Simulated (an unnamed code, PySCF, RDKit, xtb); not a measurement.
# Solving CH6FNSn, step by step, part 2 of 2

Task: start from the formula CH6FNSn, draw up candidate structures, narrow them down in stages, and characterise the one that lies lowest at 298.15 K.

xtb, the unnamed code and PySCF; isolated molecules. Earlier steps stand in the parts before.

**11. c302a at CCSD(T)/def2-SVP**

input.yaml

```yaml
crystal:
  periodic: [false, false, false]
  atoms:
    - {symbol: C, position_ang: [1.669316, 0.021261, -0.326341]}
    - {symbol: F, position_ang: [0.953570, -2.763574, 2.033635]}
    - {symbol: N, position_ang: [0.643661, -0.917451, 0.107474]}
    - {symbol: Sn, position_ang: [1.030343, -3.266566, 0.087888]}
    - {symbol: H, position_ang: [1.455460, 1.059687, -0.024315]}
    - {symbol: H, position_ang: [2.636051, -0.273002, 0.106012]}
    - {symbol: H, position_ang: [-0.277774, -0.679250, -0.256820]}
    - {symbol: H, position_ang: [0.570823, -0.969115, 1.130989]}
    - {symbol: H, position_ang: [-0.758307, -3.380454, -0.084195]}
    - {symbol: H, position_ang: [1.769357, -0.009584, -1.420458]}
basis:
  gaussian:
    orbitals: def2-SVP
correlation:
  method: ccsd_t
  frozen_orbitals: {C: 1, Sn: 4, H: 0, F: 1, "N": 1}
```

The run is started by

```sh
$ dft run input.yaml --threads 2 --pin off --max-ram 4350MiB --events-out events.jsonl --progress --plain --runs-dir runs
```

What it wrote (excerpt; [...] marks lines left out):

```text
Warning: RAYON_NUM_THREADS=2 ignored (pool sized by the plan → 2); use --threads N
Functional definition: HF
  name "HF"
[...]
1069 factors; integrals over basis functions are off by at most 1.6e-3 eV
[...]
mean field -11115.20428649 eV, -408.4762233724 hartree, gradient 1.4e-6 eV, S^2 0.000000; 0 other end points of the search recorded, 0 dependent functions left out
7 core orbitals not correlated: weight in the atoms' cores, before any rotation towards them, 1.000 or more for the frozen orbitals, at most 0.000 for the correlated occupied ones
reference -11115.20428649 eV, -408.4762233724 hartree; 18, 18 occupied and 73, 73 virtual orbitals, 1069 factors
second order -16.76309992 eV of doubles, -0.00000000 eV of singles
cycle   1  -17.38734704 eV  change   -6.2e-1 eV  update   1.0e-1
[...]
cycle  10  -17.96954724 eV  change   -1.6e-5 eV  update   1.9e-5
perturbative correction -0.42369808 eV, -0.0155706172 hartree
Total energy: -11133.59753181 eV, -409.1521626704 hartree
```

Run time: 8.7 s. Hardware: 2 threads of Arm Neoverse V2, shared host.

**12. The ranking**

Energies in kcal/mol from c643a; G adds the thermal terms to the CCSD(T)/def2-SVP + MP2/def2-TZVPP - MP2/def2-SVP energy. The columns left of the relaxed level are at the tight-binding geometries.

```tsv
label	SMILES	spin	GFN2-xTB	HF/STO-3G	r2SCAN-D4/def2-SVP	PBE0-D3(BJ)/def2-SVP	HF/def2-SVP	MP2/def2-SVP	CCSD(T)/def2-SVP + MP2/def2-TZVPP - MP2/def2-SVP	G	share at equilibrium	T1
c643a	[CH3][Sn]([NH3])[F] ‡	singlet	0.0	0.0	0.0	0.0	0.0	0.0	0.0	0.0	100.0 %	0.011
c302a	[CH3][NH2][SnH][F] ‡	singlet	-9.6	16.8	12.0	11.0	9.0	12.4	15.2	15.4	< 0.1 %	0.011
c367a	[CH3][NH2][SnH][F] ‡	singlet	-8.3	16.7	12.1	11.2	9.2	12.0	15.2	15.8	< 0.1 %	0.011
```

‡ marks the bonded skeleton alone, with all bonds drawn single: no Lewis structure was assigned that passes a check against the bond lengths.

Lowest found: c643a, `[CH3][Sn]([NH3])[F]` ‡, a singlet of point group C1. Bond lengths: C1–Sn4 2.212 Å, F2–Sn4 2.016 Å, N3–Sn4 2.401 Å, C1–H5 1.102 Å, C1–H6 1.103 Å, C1–H7 1.102 Å, N3–H8 1.027 Å, N3–H9 1.019 Å, N3–H10 1.018 Å. Some angles: C1–Sn4–F2 93.0°, C1–Sn4–N3 85.9°, F2–Sn4–N3 73.9°, Sn4–C1–H5 110.4°, Sn4–C1–H6 111.7°, Sn4–C1–H7 109.3°, Sn4–N3–H8 88.7°, Sn4–N3–H9 117.2°, Sn4–N3–H10 120.9°, H5–C1–H6 107.6°.

```xyz
10

C    -0.0855   -0.7890   -0.4071
F     2.2226   -2.2948    0.9468
N     0.6453   -0.9671    2.6468
Sn    1.8108   -0.3452    0.6419
H     0.0521   -0.7162   -1.4979
H    -0.8841   -0.0828   -0.1235
H    -0.4005   -1.8179   -0.1704
H     0.9940   -1.9258    2.5247
H    -0.3732   -0.9748    2.6099
H     0.9424   -0.6144    3.5548
```

‡ marks the bonded skeleton alone, with all bonds drawn single: no Lewis structure was assigned that passes a check against the bond lengths.

**13. Density, orbitals and dipole (PBE0/def2-TZVPD)**

input.yaml

```yaml
crystal:
  periodic: [false, false, false]
  atoms:
    - symbol: C
      position_ang: [-0.085501, -0.789026, -0.407069]
    - symbol: F
      position_ang: [2.222557, -2.294784, 0.946755]
    - symbol: "N"
      position_ang: [0.645281, -0.967081, 2.646838]
    - symbol: Sn
      position_ang: [1.810795, -0.345205, 0.641904]
    - symbol: H
      position_ang: [0.052103, -0.716175, -1.497874]
    - symbol: H
      position_ang: [-0.884103, -0.082793, -0.123462]
    - symbol: H
      position_ang: [-0.400534, -1.817946, -0.170440]
    - symbol: H
      position_ang: [0.993993, -1.925769, 2.524713]
    - symbol: H
      position_ang: [-0.373219, -0.974779, 2.609946]
    - symbol: H
      position_ang: [0.942387, -0.614414, 3.554797]
basis:
  gaussian:
    orbitals: def2-TZVPD
hamiltonian:
  xc: {name: PBE0}
output: {forces: true, orbitals: {seedname: orbitals}}
```

The run is started by

```sh
$ dft run input.yaml --threads 2 --pin off --max-ram 4350MiB --events-out events.jsonl --progress --plain --runs-dir runs
```

What it wrote (excerpt; [...] marks lines left out):

```text
Warning: RAYON_NUM_THREADS=2 ignored (pool sized by the plan → 2); use --threads N
[... 2 set-up lines as earlier in the session ...]
[...]
1344 factors; their error is unknown
[...]
mean field -11171.78565162 eV, -410.5555501886 hartree, gradient 4.7e-5 eV, S^2 0.000000; 0 other end points of the search recorded, 0 dependent functions left out
[...]
reference -11171.78569396 eV, -410.5555517448 hartree; 25, 25 occupied and 199, 199 virtual orbitals, 1344 factors
Total energy: -11171.78569396 eV, -410.5555517448 hartree
Atom 0 at    -0.085501    -0.789026    -0.407069 Å, force    -0.065749    -0.043721    -0.093038 eV/Å
Atom 1 at     2.222557    -2.294784     0.946755 Å, force     0.053445     0.070738    -0.084727 eV/Å
Atom 2 at     0.645281    -0.967081     2.646838 Å, force    -0.037875    -0.129714     0.123522 eV/Å
Atom 3 at     1.810795    -0.345205     0.641904 Å, force    -0.229951    -0.147648     0.029777 eV/Å
Atom 4 at     0.052103    -0.716175    -1.497874 Å, force    -0.040589    -0.011743     0.272467 eV/Å
Atom 5 at    -0.884103    -0.082793    -0.123462 Å, force     0.206064    -0.171644    -0.066447 eV/Å
Atom 6 at    -0.400534    -1.817946    -0.170440 Å, force     0.062690     0.268442    -0.052041 eV/Å
Atom 7 at     0.993993    -1.925769     2.524713 Å, force    -0.136922     0.225308     0.110930 eV/Å
Atom 8 at    -0.373219    -0.974779     2.609946 Å, force     0.256343     0.017011    -0.005327 eV/Å
Atom 9 at     0.942387    -0.614414     3.554797 Å, force    -0.067456    -0.077028    -0.235115 eV/Å
Dipole moment:    -0.498807     0.360801     0.617854 e Å
```

Run time: 6.3 s. Hardware: 2 threads of Arm Neoverse V2, shared host; peak memory 0.6 GiB.

**14. Frequencies after a tight-binding relaxation (GFN2-xTB)**

start.xyz

```xyz
10
c643a
C     -0.085501    -0.789026    -0.407069
F      2.222557    -2.294784     0.946755
N      0.645281    -0.967081     2.646838
Sn     1.810795    -0.345205     0.641904
H      0.052103    -0.716175    -1.497874
H     -0.884103    -0.082793    -0.123462
H     -0.400534    -1.817946    -0.170440
H      0.993993    -1.925769     2.524713
H     -0.373219    -0.974779     2.609946
H      0.942387    -0.614414     3.554797
```

The run is started by

```sh
$ xtb start.xyz --gfn 2 --ohess tight
```

What it wrote (excerpt; [...] marks lines left out):

```text
* xtb version 6.7.1
[...]
          :  # basis functions                  28          :
[...]
          :  # electrons                        26          :
[...]
          :  Hamiltonian                  GFN2-xTB          :
[...]
          :  net charge                          0          :
          :  unpaired electrons                  0          :
[...]
   *** convergence criteria satisfied after 16 iterations ***
[...]
   *** GEOMETRY OPTIMIZATION CONVERGED AFTER 12 ITERATIONS ***
[...]
   *** convergence criteria satisfied after 3 iterations ***
[...]
         ::                     SUMMARY                     ::
         :::::::::::::::::::::::::::::::::::::::::::::::::::::
         :: total energy             -15.005951093691 Eh    ::
         :: gradient norm              0.000110179408 Eh/a0 ::
         :: HOMO-LUMO gap              3.988740109897 eV    ::
         ::.................................................::
         :: SCC energy               -15.114522714495 Eh    ::
         :: -> isotropic ES            0.041020280853 Eh    ::
         :: -> anisotropic ES          0.008165435993 Eh    ::
         :: -> anisotropic XC          0.004369444686 Eh    ::
         :: -> dispersion             -0.005057193903 Eh    ::
         :: repulsion energy           0.108571620804 Eh    ::
         :: add. restraining           0.000000000000 Eh    ::
         :: total charge              -0.000000000000 e     ::
         :::::::::::::::::::::::::::::::::::::::::::::::::::::
[...]
        13        2.0000           -0.3484147              -9.4808 (HOMO)
        14                         -0.2018311              -5.4921 (LUMO)
[...]
molecular dipole:
                 x           y           z       tot (Debye)
 q only:       -0.617       1.172       1.216
   full:       -0.678       1.588       1.383       5.623
molecular quadrupole (traceless):
[...]
          | TOTAL ENERGY              -15.005951093689 Eh   |
          | TOTAL ENTHALPY            -14.925279161969 Eh   |
          | TOTAL FREE ENERGY         -14.968650196489 Eh   |
          | GRADIENT NORM               0.000110191258 Eh/α |
[...]
```

**15. Electronic excitations (TD-CAM-B3LYP/def2-SVPD)**

An in-house driver calls PySCF's response routines at TD-CAM-B3LYP/def2-SVPD; it has no typed input.

What it wrote:

```text
coarse grid: 38464 points
cycle   1  E = -408.9684855034  dE = -2.206e+01  |g| = 2.515e+00  |ddm| = 1.412e+01
cycle   2  E = -408.1767316512  dE =  7.918e-01  |g| = 2.724e+00  |ddm| = 4.418e+01
cycle   3  E = -410.3513160091  dE = -2.175e+00  |g| = 5.393e-01  |ddm| = 4.572e+01
cycle   4  E = -410.4231215064  dE = -7.181e-02  |g| = 3.338e-01  |ddm| = 8.679e-01
cycle   5  E = -410.4441267082  dE = -2.101e-02  |g| = 6.610e-02  |ddm| = 4.324e-01
cycle   6  E = -410.4449879296  dE = -8.612e-04  |g| = 3.088e-02  |ddm| = 1.209e-01
cycle   7  E = -410.4451567359  dE = -1.688e-04  |g| = 9.326e-03  |ddm| = 3.271e-02
cycle   8  E = -410.4451812139  dE = -2.448e-05  |g| = 1.349e-03  |ddm| = 1.925e-02
cycle   9  E = -410.4451822649  dE = -1.051e-06  |g| = 3.476e-04  |ddm| = 5.436e-03
final grid: 80080 points
cycle  10  E = -410.4451714909  dE = -1.150e-07  |g| = 2.985e-04  |ddm| = 2.923e-03
cycle  11  E = -410.4451714948  dE = -3.851e-09  |g| = 3.191e-04  |ddm| = 7.511e-04
cycle  12  E = -410.4451715205  dE = -2.576e-08  |g| = 4.110e-05  |ddm| = 3.214e-04
cycle  13  E = -410.4451715212  dE = -6.462e-10  |g| = 2.618e-05  |ddm| = 8.659e-05
converged SCF energy = -410.4451715212

Static polarisability (au): isotropic 70.743, principal 60.628 71.448 80.154

Singlet excitations
state   eV       nm        f      main configurations
  1   4.1528    298.6   0.06420   H->L 0.92
  2   5.1754    239.6   0.13835   H->L+1 0.66, H->L+2 0.27
  3   5.5883    221.9   0.00466   H->L+2 0.69, H->L+1 0.26
  4   6.2642    197.9   0.50143   H->L+3 0.95
  5   7.0842    175.0   0.08810   H->L+4 0.56, H-1->L 0.35
  6   7.2267    171.6   0.11257   H-1->L 0.57, H->L+4 0.28
  7   7.3987    167.6   0.00456   H->L+6 0.57, H->L+7 0.34
  8   7.4703    166.0   0.05601   H->L+5 0.89

Triplet excitations (Tamm-Dancoff, eV): 3.2254 4.1998 5.3916
```

The roots found:

```tsv
excited state	energy (eV)	strength
1	4.153	0.0642
2	5.175	0.1384
3	5.588	0.0047
4	6.264	0.5014
5	7.084	0.0881
6	7.227	0.1126
7	7.399	0.0046
8	7.470	0.0560
```

**16. The cation at the same geometry (PBE0/def2-TZVPD)**

input.yaml

```yaml
basis:
  gaussian: {orbitals: def2-TZVPD}
crystal:
  periodic: [false, false, false]
  atoms:
    - {symbol: C, position_ang: [-0.085501, -0.789026, -0.407069]}
    - {symbol: F, position_ang: [2.222557, -2.294784, 0.946755]}
    - {symbol: "N", position_ang: [0.645281, -0.967081, 2.646838]}
    - {symbol: Sn, position_ang: [1.810795, -0.345205, 0.641904]}
    - {symbol: H, position_ang: [0.052103, -0.716175, -1.497874]}
    - {symbol: H, position_ang: [-0.884103, -0.082793, -0.123462]}
    - {symbol: H, position_ang: [-0.400534, -1.817946, -0.170440]}
    - {symbol: H, position_ang: [0.993993, -1.925769, 2.524713]}
    - {symbol: H, position_ang: [-0.373219, -0.974779, 2.609946]}
    - {symbol: H, position_ang: [0.942387, -0.614414, 3.554797]}
total_charge: 1
magnetization: {spin_polarized: true, initial_magnetization: 1}
hamiltonian: {xc: {name: PBE0}}
```

The run is started by

```sh
$ dft run input.yaml --threads 2 --pin off --max-ram 4350MiB --events-out events.jsonl --progress --plain --runs-dir runs
```

What it wrote:

```text
Warning: RAYON_NUM_THREADS=2 ignored (pool sized by the plan → 2); use --threads N
[... 2 set-up lines as earlier in the session ...]
  parameter a = 0.25
  parameter kappa = 0.804
  parameter beta = 0.06672455060314922
  exchange = (1 - a)*pbe_x(kappa = kappa, mu = beta*pi^2/3) + a*exact_x
  correlation = pbe_c(beta = beta)
1344 factors; their error is unknown
mean field evaluation 1: about -11139.1789 eV, gradient 8.0e1 eV
mean field evaluation 2: about -11009.7976 eV, gradient 1.8e2 eV
mean field evaluation 4: about -11162.9589 eV, gradient 1.5e1 eV
mean field evaluation 8: about -11163.7591 eV, gradient 2.5e-1 eV
mean field evaluation 16: about -11163.8317 eV, gradient 8.9e-4 eV
mean field -11163.83164847 eV, -410.2632459645 hartree, gradient 2.6e-5 eV, S^2 0.760048; 0 other end points of the search recorded, 0 dependent functions left out
reference -11163.83168905 eV, -410.2632474557 hartree; 25, 24 occupied and 199, 200 virtual orbitals, 1344 factors
Total energy: -11163.83168905 eV, -410.2632474557 hartree
```

Wall time 8.4 s (2 threads of Arm Neoverse V2, shared host); peak memory 0.72 GiB.

Difference from the parent: 7.95 eV.

**17. The anion at the same geometry (PBE0/def2-TZVPD)**

input.yaml

```yaml
crystal:
  periodic: [false, false, false]
  atoms:
    - symbol: C
      position_ang: [-0.085501, -0.789026, -0.407069]
    - symbol: F
      position_ang: [2.222557, -2.294784, 0.946755]
    - symbol: "N"
      position_ang: [0.645281, -0.967081, 2.646838]
    - symbol: Sn
      position_ang: [1.810795, -0.345205, 0.641904]
    - symbol: H
      position_ang: [0.052103, -0.716175, -1.497874]
    - symbol: H
      position_ang: [-0.884103, -0.082793, -0.123462]
    - symbol: H
      position_ang: [-0.400534, -1.817946, -0.170440]
    - symbol: H
      position_ang: [0.993993, -1.925769, 2.524713]
    - symbol: H
      position_ang: [-0.373219, -0.974779, 2.609946]
    - symbol: H
      position_ang: [0.942387, -0.614414, 3.554797]
basis:
  gaussian:
    orbitals: def2-TZVPD
total_charge: -1
magnetization:
  spin_polarized: true
  initial_magnetization: 1
hamiltonian:
  xc: {name: PBE0}
scf:
  lower_state_search: off
```

The run is started by

```sh
$ dft run input.yaml --threads 2 --pin off --max-ram 4350MiB --events-out events.jsonl --progress --plain --runs-dir runs
```

What it wrote (excerpt; [...] marks lines left out):

```text
Warning: RAYON_NUM_THREADS=2 ignored (pool sized by the plan → 2); use --threads N
[... 2 set-up lines as earlier in the session ...]
[...]
1344 factors; their error is unknown
[...]
mean field -11171.32679111 eV, -410.5386873760 hartree, gradient 6.6e-6 eV, S^2 0.754051; 0 other end points of the search recorded, 0 dependent functions left out
reference -11171.32683533 eV, -410.5386890012 hartree; 26, 25 occupied and 198, 199 virtual orbitals, 1344 factors
Total energy: -11171.32683533 eV, -410.5386890012 hartree
Checks for a lower state left out: stability, starts, cluster_reference, orbital_swaps, neighbouring_geometries, increment
```

It took 7.8 s on 2 threads of Arm Neoverse V2, shared host; peak memory 0.67 GiB.

Parent less the species with the added electron: -0.46 eV. The extra electron isn't bound at this geometry, so the number measures the basis, not the molecule.

**18. The triplet at the same geometry (PBE0/def2-TZVPD)**

input.yaml

```yaml
basis:
  gaussian:
    orbitals: def2-TZVPD
crystal:
  periodic: [false, false, false]
  atoms:
    - {symbol: C, position_ang: [-0.085501, -0.789026, -0.407069]}
    - {symbol: F, position_ang: [2.222557, -2.294784, 0.946755]}
    - {symbol: N, position_ang: [0.645281, -0.967081, 2.646838]}
    - {symbol: Sn, position_ang: [1.810795, -0.345205, 0.641904]}
    - {symbol: H, position_ang: [0.052103, -0.716175, -1.497874]}
    - {symbol: H, position_ang: [-0.884103, -0.082793, -0.123462]}
    - {symbol: H, position_ang: [-0.400534, -1.817946, -0.170440]}
    - {symbol: H, position_ang: [0.993993, -1.925769, 2.524713]}
    - {symbol: H, position_ang: [-0.373219, -0.974779, 2.609946]}
    - {symbol: H, position_ang: [0.942387, -0.614414, 3.554797]}
magnetization:
  spin_polarized: true
  initial_magnetization: 2
hamiltonian:
  xc: pbe0
```

The run is started by

```sh
$ dft run input.yaml --threads 2 --pin off --max-ram 4350MiB --events-out events.jsonl --progress --plain --runs-dir runs
```

What it wrote (excerpt; [...] marks lines left out):

```text
Warning: RAYON_NUM_THREADS=2 ignored (pool sized by the plan → 2); use --threads N
[... 7 set-up lines as earlier in the session ...]
1344 factors; their error is unknown
mean field evaluation 1: about -11155.8571 eV, gradient 5.6e1 eV
mean field evaluation 2: about -11132.3581 eV, gradient 9.2e1 eV
mean field evaluation 4: about -11168.3150 eV, gradient 8.0e0 eV
mean field evaluation 8: about -11168.5488 eV, gradient 3.1e-1 eV
mean field evaluation 16: about -11168.6192 eV, gradient 1.6e-3 eV
mean field -11168.61919299 eV, -410.4391849804 hartree, gradient 4.3e-5 eV, S^2 2.005798; 2 other end points of the search recorded, 0 dependent functions left out
reference -11168.61923761 eV, -410.4391866201 hartree; 26, 24 occupied and 198, 200 virtual orbitals, 1344 factors
Total energy: -11168.61923761 eV, -410.4391866201 hartree
```

It took 11 s on 2 threads of Arm Neoverse V2, shared host; peak memory 0.73 GiB.

It lies 3.17 eV above the singlet.

**19. Results**

This closing draws on all 2 parts.

```
                                                       quantity                                                                    value
                                         lowest structure found                                       [CH3][Sn]([NH3])[F] ‡, singlet, C1
                                                  next finalist                 [CH3][NH2][SnH][F] ‡, singlet, 15.4 kcal/mol higher in G
                      share at equilibrium, among the finalists                                                                  100.0 %
                                                         funnel  29 starts, 26 minima at GFN2-xTB, 7 screening runs, 3 relaxed, 3 ranked
harmonic wavenumbers, lowest and highest (PBE0-D3(BJ)/def2-SVP)                                                        112 and 3656 cm⁻¹
                            rotational constants, same geometry                                             0.1261, 0.1075, 0.09512 cm⁻¹
                                dipole moment (PBE0/def2-TZVPD)                                                                   4.19 D
                                  HOMO energy (PBE0/def2-TZVPD)                                                                 -5.98 eV
                                  LUMO energy (PBE0/def2-TZVPD)                                                                 -0.88 eV
                                HOMO–LUMO gap (PBE0/def2-TZVPD)                                                                  5.10 eV
                     lowest excitation (TD-CAM-B3LYP/def2-SVPD)                                                      4.15 eV (f = 0.064)
                   strongest of the states computed, same level                                                      6.26 eV (f = 0.501)
            lowest triplet excitation, same level, Tamm-Dancoff                                                                  3.23 eV
                                     vertical ionisation energy                                                                  7.95 eV
                                     vertical electron affinity                       -0.46 eV (unbound: the value depends on the basis)
                                  vertical triplet less singlet                                                                 +3.17 eV
```

**Reading.** `[CH3][Sn]([NH3])[F]` ‡ comes out lowest. The margin of 15.4 kcal/mol over the next finalist is beyond the usual error of the last level; it says nothing of structures that weren't ranked. HF/STO-3G, r2SCAN-D4/def2-SVP, PBE0-D3(BJ)/def2-SVP, HF/def2-SVP and MP2/def2-SVP already put its bonding pattern lowest among the structures in one piece; GFN2-xTB favours the singlet [CH3][NH2][SnH][F] ‡. Spin-orbit coupling, which matters for elements this heavy, is left out. A loose complex, c941, lay +2.5 kcal/mol from the best structure in one piece at the screening level; it was neither relaxed nor ranked, and may be the true minimum. Lowest found is not proven lowest: the search is finite, and each finalist counts with one conformer. Patterns outside the rules of the enumeration were met only by chance.

‡ marks the bonded skeleton alone, with all bonds drawn single: no Lewis structure was assigned that passes a check against the bond lengths.
